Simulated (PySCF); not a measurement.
# triplet BBrF2: levels of theory compared

Aim: a comparison of 4 runs (UHF/STO-3G, U-wB97M-V/aug-cc-pVDZ, UPBE0/aug-cc-pVDZ, USCS-MP2/aug-cc-pVDZ) of triplet BBrF2. Input form: a Python script.

The calculation is run with PySCF 2.14.0.

### Step 1. The molecule

The species is BBrF2 (4 atoms), meant as a triplet with charge 0. As SMILES of the parent species, `FB(F)Br`. Geometry: relaxed at PBE0-D4/def2-TZVP. That shape belongs to the parent species and isn't relaxed for this state.

Bond lengths: F1–B2 1.309 Å, B2–F3 1.309 Å, B2–Br4 1.903 Å. Angles: F1–B2–F3 119.2°, F1–B2–Br4 120.4°, F3–B2–Br4 120.4°.

### Step 2. The energy at UHF/STO-3G (run 1)

File calc.py:

```python
from pyscf import gto

mol = gto.M(
    atom=[
    ('F', (-0.215650, -1.366490, -0.109870)),
    ('B', (-0.127940, -0.063330, -0.022770)),
    ('F', (-1.212420, 0.659630, -0.144250)),
    ('Br', (1.556010, 0.770190, 0.276890)),
],
    basis='sto-3g',
    spin=2,
    max_memory=1860,
    verbose=4,
    charge=0,
)

hf = mol.UHF()
hf.conv_tol = 1e-10
hf.kernel()
if not hf.converged:
    hf = hf.newton().run(hf.mo_coeff, hf.mo_occ)

e_tot = hf.e_tot
print(f'total energy: {e_tot:.8f} hartree')
```

The run is started by

```
$ OMP_NUM_THREADS=1 python calc.py
```

Standard output:

```text
PySCF version 2.14.0

[... 39 lines left out ...]
WARN: HOMO 0.0826641279178674 >= LUMO -0.632470731523721
[... 5 lines left out ...]
WARN: HOMO -0.0526279500195986 >= LUMO -0.060265405645751
[... 42 lines left out ...]
converged SCF energy = -2764.98108829316  <S^2> = 2.0063596  2S+1 = 3.0042368
total energy: -2764.98108829 hartree
```

Run time: 0.82 s. Hardware: 1 thread of Arm Neoverse V1, shared host; peak memory 0.12 GiB.

### Step 3. The energy at U-wB97M-V/aug-cc-pVDZ (run 2)

File job.py:

```python
from pyscf import gto, dft

system = gto.Mole()
system.atom = '''
F   -0.215650  -1.366490  -0.109870
B   -0.127940  -0.063330  -0.022770
F   -1.212420   0.659630  -0.144250
Br   1.556010   0.770190   0.276890
'''
system.verbose = 4
system.basis = 'aug-cc-pvdz'
system.charge = 0
system.max_memory = 1860
system.spin = 2
system.build()

ks = dft.UKS(system)
ks.xc = 'wb97m-v'
ks.nlcgrids.level = 1
ks.conv_tol = 1e-10
ks.grids.level = 5
ks.kernel()
if not ks.converged:
    ks = ks.newton().run(ks.mo_coeff, ks.mo_occ)

e_final = ks.e_tot
print('Final energy', e_final)
```

The run is started by

```
$ OMP_NUM_THREADS=1 python job.py
```

Standard output:

```text
PySCF version 2.14.0

[... 81 lines left out ...]
[... the frontier-level lines of each cycle are left out ...]
[... 23 lines left out ...]
[... 23 lines left out ...]
[... 23 lines left out ...]
[... 1 line left out ...]
cycle= 16 E= -2798.36885907118  delta_E= -1.51e-10  |g|= 2.1e-06  |ddm|= 0.000116


cycle= 17 E= -2798.36885907122  delta_E= -4.5e-11  |g|= 1.95e-06  |ddm|= 3.36e-05


Extra cycle  E= -2798.36885907125  delta_E= -2.14e-11  |g|= 1.96e-06  |ddm|= 2.38e-05
converged SCF energy = -2798.36885907125  <S^2> = 2.0026943  2S+1 = 3.0017956
Final energy -2798.3688590712454
```

It took 2.8 min on 1 thread of Arm Neoverse V1, shared host; peak memory 0.59 GiB.

Run 3 isn't shown in full; the table further down has it.

### Step 4. The energy at USCS-MP2/aug-cc-pVDZ (run 4)

File input.xyz:

```xyz
4

F     -0.215650    -1.366490    -0.109870
B     -0.127940    -0.063330    -0.022770
F     -1.212420     0.659630    -0.144250
Br     1.556010     0.770190     0.276890
```

File job.py:

```python
from pyscf import gto, scf, mp

mol = gto.Mole()
mol.atom = 'input.xyz'
mol.charge = 0
mol.basis = 'aug-cc-pvdz'
mol.spin = 2
mol.max_memory = 1860
mol.verbose = 4
mol.build()

calc0 = scf.UHF(mol)
calc0.conv_tol = 1e-10
calc0.kernel()
if not calc0.converged:
    calc0 = calc0.newton().run(calc0.mo_coeff, calc0.mo_occ)

pt = mp.MP2(calc0, frozen=12).run()
energy = calc0.e_tot + 1.2 * pt.e_corr_os + pt.e_corr_ss / 3
print('E(%s) = %.9f' % ('SCS-MP2', energy))
```

The run is started by

```
$ OMP_NUM_THREADS=1 python job.py
```

Standard output:

```text
PySCF version 2.14.0

[... 51 lines left out ...]
[... the frontier-level lines of each cycle are left out ...]
[... 29 lines left out ...]
[... 29 lines left out ...]
[... 29 lines left out ...]
[... 29 lines left out ...]
[... 1 line left out ...]
cycle= 23 E= -2795.85525629143  delta_E= 1.82e-12  |g|= 7.75e-07  |ddm|= 7.16e-05


Extra cycle  E= -2795.85525629143  delta_E= -7.28e-12  |g|= 6.42e-07  |ddm|= 1.15e-05
converged SCF energy = -2795.85525629143  <S^2> = 2.0097378  2S+1 = 3.0064849

******** <class 'pyscf.mp.ump2.UMP2'> ********
nocc = (np.int64(18), np.int64(16)), nmo = (93, 93)
frozen orbitals 12
E(UMP2) = -2796.46775137603  E_corr = -0.612495084601429
E(SCS-UMP2) = -2796.43801256614  E_corr = -0.582756274706863
E_corr(same-spin) = -0.175659030940213
E_corr(oppo-spin) = -0.436836053661216
E(SCS-MP2) = -2796.438012566
```

Run time: 8.1 s. Hardware: 1 thread of Arm Neoverse V1, shared host; peak memory 0.32 GiB.

### Step 5. All runs side by side

```
run                  level  integration grid  nlc grid  frozen core orbitals   energy (Eh)  dipole moment (D) of the reference  HOMO energy (eV)   ⟨S²⟩  wall time
  1             UHF/STO-3G                 –         –                     –  -2764.981088                                5.05             -1.09  2.006     0.82 s
  2  U-wB97M-V/aug-cc-pVDZ                 5         1                     –  -2798.368859                                0.38             -4.03  2.003    2.8 min
  3      UPBE0/aug-cc-pVDZ                 5         –                     –  -2798.061946                                4.03             -2.39  2.005       39 s
  4   USCS-MP2/aug-cc-pVDZ                 –         –                    12  -2796.438013                                1.24             -3.67  2.010      8.1 s
```

### Step 6. Summary of results

| quantity | value |
| --- | --- |
| run 4: total energy | -2796.43801 Eh |
| run 4: dipole moment (Hartree–Fock density) | 1.24 D |
| run 4: HOMO energy (Hartree–Fock orbitals) (highest over α and β) | -3.67 eV |
| run 4: correlation energy (12 core orbitals frozen) | -582.8 mEh |
| run 4: ⟨S²⟩ of the reference determinant | 2.010 |

Among the runs that give it from their own density at one geometry, the dipole moment runs from 0.38 D (U-wB97M-V/aug-cc-pVDZ) to 5.05 D (UHF/STO-3G). The two ends differ in method and basis. A spread this wide suggests that the runs stand on different electronic states. Totals of different functionals can't be ranked against each other. In run 1 the basis is minimal, so dipoles, gaps and forces are rough. All runs together took 3.6 min, the longest 2.8 min.
